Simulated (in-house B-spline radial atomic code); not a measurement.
**Og⁺: binding energies from hole states**

How much more does a second hole in Og⁺ cost because of the first?

Program: in-house B-spline radial atomic code version 1. Level of theory: Dirac-Coulomb relativistic LDA (MacDonald-Vosko exchange, VWN5), spherical fractional occupations, Fermi nucleus, basis-set limit. These are calculated values, not measurements, unless marked.

### Step 1. The atom as given

| Item | Value |
| --- | --- |
| element | oganesson (Z = 118) |
| charge | +1 |
| electrons | 117 |
| configuration | [Rn] 5f14 6d10 7s2 7p5 |
| Hamiltonian | Dirac-Coulomb |
| nucleus | Fermi, rms radius 6.135 fm |

The outer shells:

[Rn] 5f14 6d10 7s2 7p5
```
[Rn] core
5f [↑↓][↑↓][↑↓][↑↓][↑↓][↑↓][↑↓]
6d [↑↓][↑↓][↑↓][↑↓][↑↓]
7s [↑↓]
7p [↑↓][↑↓][↑ ]
```

The boxes only draw the filling; these runs are spin-restricted and spherical.

The configuration is taken from the isoelectronic series, and need not be the lowest at this charge.

Input settings:

```ini
Z = 118
electrons = 117.0
configuration = [Rn] 5f14 6d10 7s2 7p5
hamiltonian = dirac
method = lda_x_rel,vwn
spin_polarised = False
nucleus = fermi
rms_radius = 6.1351936736526005
mass_number = 295
atomic_mass = 295.216178
speed_of_light = 137.035999084
```

The reference is known from an earlier run: -54623.493115 hartree in all. Up to eight levels, counted from the top:

| orbital | occupation | energy (eV) | <r> (bohr) |
| --- | --- | --- | --- |
| 5f5/2 | 6 | -166.67 | 0.6060 |
| 5f7/2 | 8 | -156.87 | 0.6201 |
| 6p3/2 | 4 | -105.34 | 1.057 |
| 6d3/2 | 4 | -48.215 | 1.259 |
| 6d5/2 | 6 | -41.217 | 1.339 |
| 7s1/2 | 2 | -35.402 | 1.799 |
| 7p1/2 | 1.66667 | -22.882 | 2.053 |
| 7p3/2 | 3.33333 | -13.016 | 2.758 |

Single holes known from earlier runs (ΔSCF): 1s 220849.0 eV, 3p1/2 12056.5 eV, 3p3/2 8498.63 eV, 3d5/2 7124.66 eV, 4s 3709.15 eV, 5p3/2 609.92 eV, 5d3/2 433.61 eV, 5d5/2 391.23 eV, 6s 234.96 eV.

### Step 2. The 3p3/2 and 6s holes

In configurations, a minus sign after the shell means j = l − 1/2 and a plus sign j = l + 1/2; the count of electrons follows.

The settings differ from step 1 so:

```diff
@@ -1,4 +1,4 @@
 Z = 118
-electrons = 117.0
-configuration = [Rn] 5f14 6d10 7s2 7p5
+electrons = 115.0
+configuration = 1s2 2s2 2p6 3s2 3p-2 3p+3 3d10 4s2 4p6 4d10 4f14 5s2 5p6 5d10 5f14 6s1 6p6 6d10 7s2 7p5
 hamiltonian = dirac
```

Main fields of the result record, rounded:

```text
{
  "status": "converged",
  "scf [iteration, energy, orbital gradient]": [
    [1, -54277.8131552, 6.75],
    [2, -54296.7156257, 0.508],
    [3, -54301.4737632, 0.256],
    [4, -54301.7058659, 0.107],
    [5, -54301.7243958, 0.0267],
    [6, -54301.7279817, 0.00417],
    [7, -54301.7281993, 0.000622],
    [8, -54301.7282088, 0.0001],
    [9, -54301.7282089, 3.86e-06],
    [10, -54301.7282089, 1.45e-07]
  ],
  "energy [hartree]": {"total": -54301.7282089, "kinetic": 82468.4729451, "nuclear": -154851.785595, "coulomb": 18639.2290476, "xc": -557.644606931},
  "qed [hartree]": {"uehling": -46.12617, "wichmann_kroll": 2.985617},
  "recoil [hartree]": 0.04446248,
  "orbitals [hartree, bohr; first row names the columns]": [
    ["name", "occ", "eps", "<r>"],
    ["1s1/2", 2.0, -8072.2267, 0.0088903],
    ["2s1/2", 2.0, -1691.8492, 0.03637],
    ["2p1/2", 2.0, -1658.3482, 0.027629],
    ["2p3/2", 4.0, -1126.6812, 0.042081],
    ["3s1/2", 2.0, -463.96439, 0.097166],
    ["3p1/2", 2.0, -445.92871, 0.089073],
    ["3p3/2", 3.0, -315.41896, 0.1147],
    ["3d3/2", 4.0, -285.71026, 0.097337],
    ["3d5/2", 6.0, -264.81837, 0.10407],
    ["4s1/2", 2.0, -138.77304, 0.20792],
    ["4p1/2", 2.0, -129.48194, 0.20242],
    ["4p3/2", 4.0, -91.238256, 0.24839],
    ["4d3/2", 4.0, -76.456781, 0.23853],
    ["4d5/2", 6.0, -70.593476, 0.25021],
    ["4f5/2", 6.0, -51.242726, 0.22791],
    ["4f7/2", 8.0, -49.448096, 0.23333],
    ["5s1/2", 2.0, -39.84329, 0.40594],
    ["5p1/2", 2.0, -35.458987, 0.40902],
    ["5p3/2", 4.0, -23.916499, 0.49581],
    ["5d3/2", 4.0, -17.421313, 0.51535],
    ["5d5/2", 6.0, -15.827479, 0.53938],
    ["5f5/2", 6.0, -7.9408623, 0.58919],
    ["5f7/2", 8.0, -7.5552189, 0.60239],
    ["6s1/2", 1.0, -9.8123292, 0.79458],
    ["6p1/2", 2.0, -8.0521746, 0.82983],
    ["6p3/2", 4.0, -5.1680145, 1.0238],
    ["6d3/2", 4.0, -2.9500032, 1.1884],
    ["6d5/2", 6.0, -2.6500772, 1.255],
    ["7s1/2", 2.0, -2.2364301, 1.678],
    ["7p1/2", 1.6667, -1.7107708, 1.8567],
    ["7p3/2", 3.3333, -1.2054192, 2.3504]
  ],
  "sum_r [bohr^k]": {"-1": 1313.847, "1": 59.93159, "2": 70.01621},
  "energy_minus_base [hartree]": 321.764906
}
```

Run time: 1.8 s. Hardware: 1 thread, shared host.

energy_minus_base is the energy less that of the reference run.

### Step 3. The 3p3/2 and 5d5/2 holes

Input settings:

```ini
Z = 118
electrons = 115.0
configuration = 1s2 2s2 2p6 3s2 3p-2 3p+3 3d10 4s2 4p6 4d10 4f14 5s2 5p6 5d-4 5d+5 5f14 6s2 6p6 6d10 7s2 7p5
hamiltonian = dirac
method = lda_x_rel,vwn
spin_polarised = False
nucleus = fermi
rms_radius = 6.1351936736526005
mass_number = 295
atomic_mass = 295.216178
speed_of_light = 137.035999084
```

Main fields:

```text
{
  "status": "converged",
  "scf [iteration, energy, orbital gradient]": [
    [1, -54271.1097394, 6.75],
    [2, -54290.0909103, 0.501],
    [3, -54295.4000725, 0.256],
    [4, -54295.6351879, 0.108],
    [5, -54295.6539091, 0.0269],
    [6, -54295.657451, 0.00405],
    [7, -54295.6576589, 0.000642],
    [8, -54295.6576699, 0.000107],
    [9, -54295.65767, 3.43e-06],
    [10, -54295.65767, 1.42e-07]
  ],
  "energy [hartree]": {"total": -54295.65767, "kinetic": 82478.2508197, "nuclear": -154830.666923, "coulomb": 18613.8033879, "xc": -557.044954311},
  "qed [hartree]": {"uehling": -46.14909, "wichmann_kroll": 2.986941},
  "recoil [hartree]": 0.04447044,
  "orbitals [hartree, bohr; first row names the columns]": [
    ["name", "occ", "eps", "<r>"],
    ["1s1/2", 2.0, -8072.5245, 0.0088904],
    ["2s1/2", 2.0, -1692.2202, 0.03637],
    ["2p1/2", 2.0, -1658.7104, 0.027629],
    ["2p3/2", 4.0, -1127.0585, 0.042081],
    ["3s1/2", 2.0, -464.3038, 0.097163],
    ["3p1/2", 2.0, -446.27263, 0.08907],
    ["3p3/2", 3.0, -315.75189, 0.1147],
    ["3d3/2", 4.0, -286.05694, 0.09733],
    ["3d5/2", 6.0, -265.161, 0.10406],
    ["4s1/2", 2.0, -139.08015, 0.2079],
    ["4p1/2", 2.0, -129.79066, 0.2024],
    ["4p3/2", 4.0, -91.534762, 0.24834],
    ["4d3/2", 4.0, -76.757564, 0.23847],
    ["4d5/2", 6.0, -70.890951, 0.25014],
    ["4f5/2", 6.0, -51.543046, 0.22783],
    ["4f7/2", 8.0, -49.74694, 0.23325],
    ["5s1/2", 2.0, -40.090403, 0.40557],
    ["5p1/2", 2.0, -35.704253, 0.40859],
    ["5p3/2", 4.0, -24.119698, 0.4948],
    ["5d3/2", 4.0, -17.61476, 0.51386],
    ["5d5/2", 5.0, -16.008566, 0.53764],
    ["5f5/2", 6.0, -8.0997004, 0.58557],
    ["5f7/2", 8.0, -7.7080972, 0.59854],
    ["6s1/2", 2.0, -9.8825436, 0.79166],
    ["6p1/2", 2.0, -8.1137923, 0.82642],
    ["6p3/2", 4.0, -5.1964539, 1.0199],
    ["6d3/2", 4.0, -2.9661771, 1.1831],
    ["6d5/2", 6.0, -2.6630678, 1.2496],
    ["7s1/2", 2.0, -2.2415663, 1.6743],
    ["7p1/2", 1.6667, -1.7147029, 1.8523],
    ["7p3/2", 3.3333, -1.2077508, 2.3455]
  ],
  "sum_r [bohr^k]": {"-1": 1313.669, "1": 59.99882, "2": 69.94205},
  "energy_minus_base [hartree]": 327.835445
}
```

It took 1.8 s on 1 thread, shared host.

### Step 4. The 1s and 4s holes

Input settings:

```ini
Z = 118
electrons = 115.0
configuration = 1s1 2s2 2p6 3s2 3p6 3d10 4s1 4p6 4d10 4f14 5s2 5p6 5d10 5f14 6s2 6p6 6d10 7s2 7p5
hamiltonian = dirac
method = lda_x_rel,vwn
spin_polarised = False
nucleus = fermi
rms_radius = 6.1351936736526005
mass_number = 295
atomic_mass = 295.216178
speed_of_light = 137.035999084
```

Main fields:

```text
{
  "status": "converged",
  "scf [iteration, energy, orbital gradient]": [
    [1, -46350.3959902, 4.49],
    [2, -46359.1962917, 0.568],
    [3, -46366.7547096, 0.147],
    [4, -46366.9388371, 0.0658],
    [5, -46366.9516854, 0.0181],
    [6, -46366.9543667, 0.00256],
    [7, -46366.954479, 0.000522],
    [8, -46366.9544864, 4.35e-05],
    [9, -46366.9544864, 7.05e-07]
  ],
  "energy [hartree]": {"total": -46366.9544864, "kinetic": 67946.9237344, "nuclear": -131875.350904, "coulomb": 18125.0690195, "xc": -563.59633625},
  "qed [hartree]": {"uehling": -29.82923, "wichmann_kroll": 1.929043},
  "recoil [hartree]": 0.04346237,
  "orbitals [hartree, bohr; first row names the columns]": [
    ["name", "occ", "eps", "<r>"],
    ["1s1/2", 1.0, -8173.2547, 0.0088378],
    ["2s1/2", 2.0, -1720.4643, 0.036028],
    ["2p1/2", 2.0, -1696.4191, 0.027199],
    ["2p3/2", 4.0, -1145.7227, 0.041692],
    ["3s1/2", 2.0, -471.91422, 0.096293],
    ["3p1/2", 2.0, -455.69919, 0.087954],
    ["3p3/2", 4.0, -320.8361, 0.11374],
    ["3d3/2", 4.0, -290.5492, 0.096466],
    ["3d5/2", 6.0, -268.94603, 0.10328],
    ["4s1/2", 1.0, -141.69494, 0.20612],
    ["4p1/2", 2.0, -132.83683, 0.20014],
    ["4p3/2", 4.0, -93.315369, 0.24611],
    ["4d3/2", 4.0, -78.287094, 0.23633],
    ["4d5/2", 6.0, -72.212889, 0.24805],
    ["4f5/2", 6.0, -52.477715, 0.22625],
    ["4f7/2", 8.0, -50.636851, 0.23166],
    ["5s1/2", 2.0, -40.823541, 0.40142],
    ["5p1/2", 2.0, -36.540979, 0.40333],
    ["5p3/2", 4.0, -24.507667, 0.48981],
    ["5d3/2", 4.0, -17.884345, 0.50853],
    ["5d5/2", 6.0, -16.214551, 0.53259],
    ["5f5/2", 6.0, -8.1552045, 0.58042],
    ["5f7/2", 8.0, -7.7507504, 0.59357],
    ["6s1/2", 2.0, -9.9980016, 0.78496],
    ["6p1/2", 2.0, -8.2473833, 0.81739],
    ["6p3/2", 4.0, -5.2409524, 1.0124],
    ["6d3/2", 4.0, -2.9795546, 1.1757],
    ["6d5/2", 6.0, -2.6686471, 1.2434],
    ["7s1/2", 2.0, -2.2567855, 1.6639],
    ["7p1/2", 1.6667, -1.731968, 1.8363],
    ["7p3/2", 3.3333, -1.2124126, 2.3346]
  ],
  "sum_r [bohr^k]": {"-1": 1118.59, "1": 59.98342, "2": 69.33003},
  "energy_minus_base [hartree]": 8256.53863
}
```

Wall time 1.7 s (1 thread, shared host).

### Step 5. The 3p1/2 and 3d5/2 holes

Input settings:

```ini
Z = 118
electrons = 115.0
configuration = 1s2 2s2 2p6 3s2 3p-1 3p+4 3d-4 3d+5 4s2 4p6 4d10 4f14 5s2 5p6 5d10 5f14 6s2 6p6 6d10 7s2 7p5
hamiltonian = dirac
method = lda_x_rel,vwn
spin_polarised = False
nucleus = fermi
rms_radius = 6.1351936736526005
mass_number = 295
atomic_mass = 295.216178
speed_of_light = 137.035999084
```

Main fields:

```text
{
  "status": "converged",
  "scf [iteration, energy, orbital gradient]": [
    [1, -53890.1811762, 7.51],
    [2, -53905.1843166, 0.572],
    [3, -53912.8706652, 0.233],
    [4, -53913.0574325, 0.107],
    [5, -53913.0713458, 0.0219],
    [6, -53913.0738619, 0.00347],
    [7, -53913.0740568, 0.000577],
    [8, -53913.0740655, 6.89e-05],
    [9, -53913.0740656, 1.29e-06],
    [10, -53913.0740656, 9.2e-08]
  ],
  "energy [hartree]": {"total": -53913.0740656, "kinetic": 81601.4921389, "nuclear": -153354.938975, "coulomb": 18391.7197529, "xc": -551.346982659},
  "qed [hartree]": {"uehling": -45.85957, "wichmann_kroll": 2.964548},
  "recoil [hartree]": 0.04625244,
  "orbitals [hartree, bohr; first row names the columns]": [
    ["name", "occ", "eps", "<r>"],
    ["1s1/2", 2.0, -8082.9791, 0.0088888],
    ["2s1/2", 2.0, -1700.1763, 0.036353],
    ["2p1/2", 2.0, -1667.0659, 0.027611],
    ["2p3/2", 4.0, -1134.6285, 0.042049],
    ["3s1/2", 2.0, -469.35312, 0.096864],
    ["3p1/2", 1.0, -451.76682, 0.088748],
    ["3p3/2", 4.0, -319.99526, 0.11418],
    ["3d3/2", 4.0, -291.15832, 0.096776],
    ["3d5/2", 5.0, -269.96001, 0.10345],
    ["4s1/2", 2.0, -140.97619, 0.20676],
    ["4p1/2", 2.0, -131.81032, 0.2011],
    ["4p3/2", 4.0, -92.961484, 0.24662],
    ["4d3/2", 4.0, -78.332665, 0.23627],
    ["4d5/2", 6.0, -72.338839, 0.24782],
    ["4f5/2", 6.0, -53.094517, 0.22473],
    ["4f7/2", 8.0, -51.215923, 0.23014],
    ["5s1/2", 2.0, -40.548178, 0.40275],
    ["5p1/2", 2.0, -36.177212, 0.40532],
    ["5p3/2", 4.0, -24.381478, 0.49107],
    ["5d3/2", 4.0, -17.873237, 0.5088],
    ["5d5/2", 6.0, -16.231059, 0.53249],
    ["5f5/2", 6.0, -8.2623106, 0.57751],
    ["5f7/2", 8.0, -7.853196, 0.59059],
    ["6s1/2", 2.0, -9.9305047, 0.78788],
    ["6p1/2", 2.0, -8.1621619, 0.82188],
    ["6p3/2", 4.0, -5.2201429, 1.0151],
    ["6d3/2", 4.0, -2.9858457, 1.1757],
    ["6d5/2", 6.0, -2.6795619, 1.2422],
    ["7s1/2", 2.0, -2.2465385, 1.6696],
    ["7p1/2", 1.6667, -1.7197526, 1.8461],
    ["7p3/2", 3.3333, -1.2106475, 2.3388]
  ],
  "sum_r [bohr^k]": {"-1": 1301.156, "1": 60.02948, "2": 69.51326},
  "energy_minus_base [hartree]": 710.41905
}
```

Run time: 1.8 s. Hardware: 1 thread, shared host.

### Step 6. The 5p3/2 and 5d3/2 holes

Input settings:

```ini
Z = 118
electrons = 115.0
configuration = 1s2 2s2 2p6 3s2 3p6 3d10 4s2 4p6 4d10 4f14 5s2 5p-2 5p+3 5d-3 5d+6 5f14 6s2 6p6 6d10 7s2 7p5
hamiltonian = dirac
method = lda_x_rel,vwn
spin_polarised = False
nucleus = fermi
rms_radius = 6.1351936736526005
mass_number = 295
atomic_mass = 295.216178
speed_of_light = 137.035999084
```

Main fields:

```text
{
  "status": "converged",
  "scf [iteration, energy, orbital gradient]": [
    [1, -54556.98215, 6.86],
    [2, -54579.5808913, 0.546],
    [3, -54583.8330745, 0.246],
    [4, -54584.1197594, 0.0979],
    [5, -54584.1430575, 0.0228],
    [6, -54584.1476175, 0.00347],
    [7, -54584.1478328, 0.000809],
    [8, -54584.1478454, 0.000122],
    [9, -54584.1478455, 4.65e-06],
    [10, -54584.1478455, 1.37e-07]
  ],
  "energy [hartree]": {"total": -54584.1478455, "kinetic": 82782.9762785, "nuclear": -155585.268493, "coulomb": 18779.6831363, "xc": -561.538767529},
  "qed [hartree]": {"uehling": -46.12549, "wichmann_kroll": 2.985893},
  "recoil [hartree]": 0.04442538,
  "orbitals [hartree, bohr; first row names the columns]": [
    ["name", "occ", "eps", "<r>"],
    ["1s1/2", 2.0, -8066.0908, 0.0088906],
    ["2s1/2", 2.0, -1686.954, 0.036383],
    ["2p1/2", 2.0, -1653.0317, 0.027643],
    ["2p3/2", 4.0, -1121.968, 0.042106],
    ["3s1/2", 2.0, -460.61637, 0.097321],
    ["3p1/2", 2.0, -442.3865, 0.089233],
    ["3p3/2", 4.0, -312.46678, 0.11501],
    ["3d3/2", 4.0, -282.42408, 0.097626],
    ["3d5/2", 6.0, -261.68381, 0.1044],
    ["4s1/2", 2.0, -137.48021, 0.20883],
    ["4p1/2", 2.0, -128.10555, 0.20344],
    ["4p3/2", 4.0, -90.340785, 0.24982],
    ["4d3/2", 4.0, -75.466419, 0.24032],
    ["4d5/2", 6.0, -69.711345, 0.25211],
    ["4f5/2", 6.0, -50.161571, 0.2306],
    ["4f7/2", 8.0, -48.429378, 0.23606],
    ["5s1/2", 2.0, -39.742656, 0.40795],
    ["5p1/2", 2.0, -35.349938, 0.41131],
    ["5p3/2", 3.0, -23.932687, 0.4978],
    ["5d3/2", 3.0, -17.436676, 0.51782],
    ["5d5/2", 6.0, -15.858367, 0.54162],
    ["5f5/2", 6.0, -7.978843, 0.59211],
    ["5f7/2", 8.0, -7.5988924, 0.60502],
    ["6s1/2", 2.0, -9.8507675, 0.79441],
    ["6p1/2", 2.0, -8.081677, 0.82969],
    ["6p3/2", 4.0, -5.1792032, 1.0234],
    ["6d3/2", 4.0, -2.9521213, 1.1885],
    ["6d5/2", 6.0, -2.6514279, 1.2551],
    ["7s1/2", 2.0, -2.2379627, 1.6777],
    ["7p1/2", 1.6667, -1.7111347, 1.8569],
    ["7p3/2", 3.3333, -1.205542, 2.3506]
  ],
  "sum_r [bohr^k]": {"-1": 1320.063, "1": 59.97393, "2": 70.28233},
  "energy_minus_base [hartree]": 39.3452698
}
```

It took 1.8 s on 1 thread, shared host.

### Step 7. What the holes cost

| two holes | ΔSCF (eV) | less the two single holes (eV) |
| --- | --- | --- |
| 3p3/2 and 6s | 8755.67 | 22.09 |
| 3p3/2 and 5d5/2 | 8920.86 | 31.00 |
| 1s and 4s | 224671.9 | 113.72 |
| 3p1/2 and 3d5/2 | 19331.5 | 150.32 |
| 5p3/2 and 5d3/2 | 1070.64 | 27.11 |

Two holes cost more than the sum of each, because the second electron leaves a more charged ion. The excess runs from 22.1 eV (3p3/2 and 6s) to 150.3 eV (3p1/2 and 3d5/2); it tends to be largest where both holes are compact. Values are for the free ion, measured from the vacuum level.
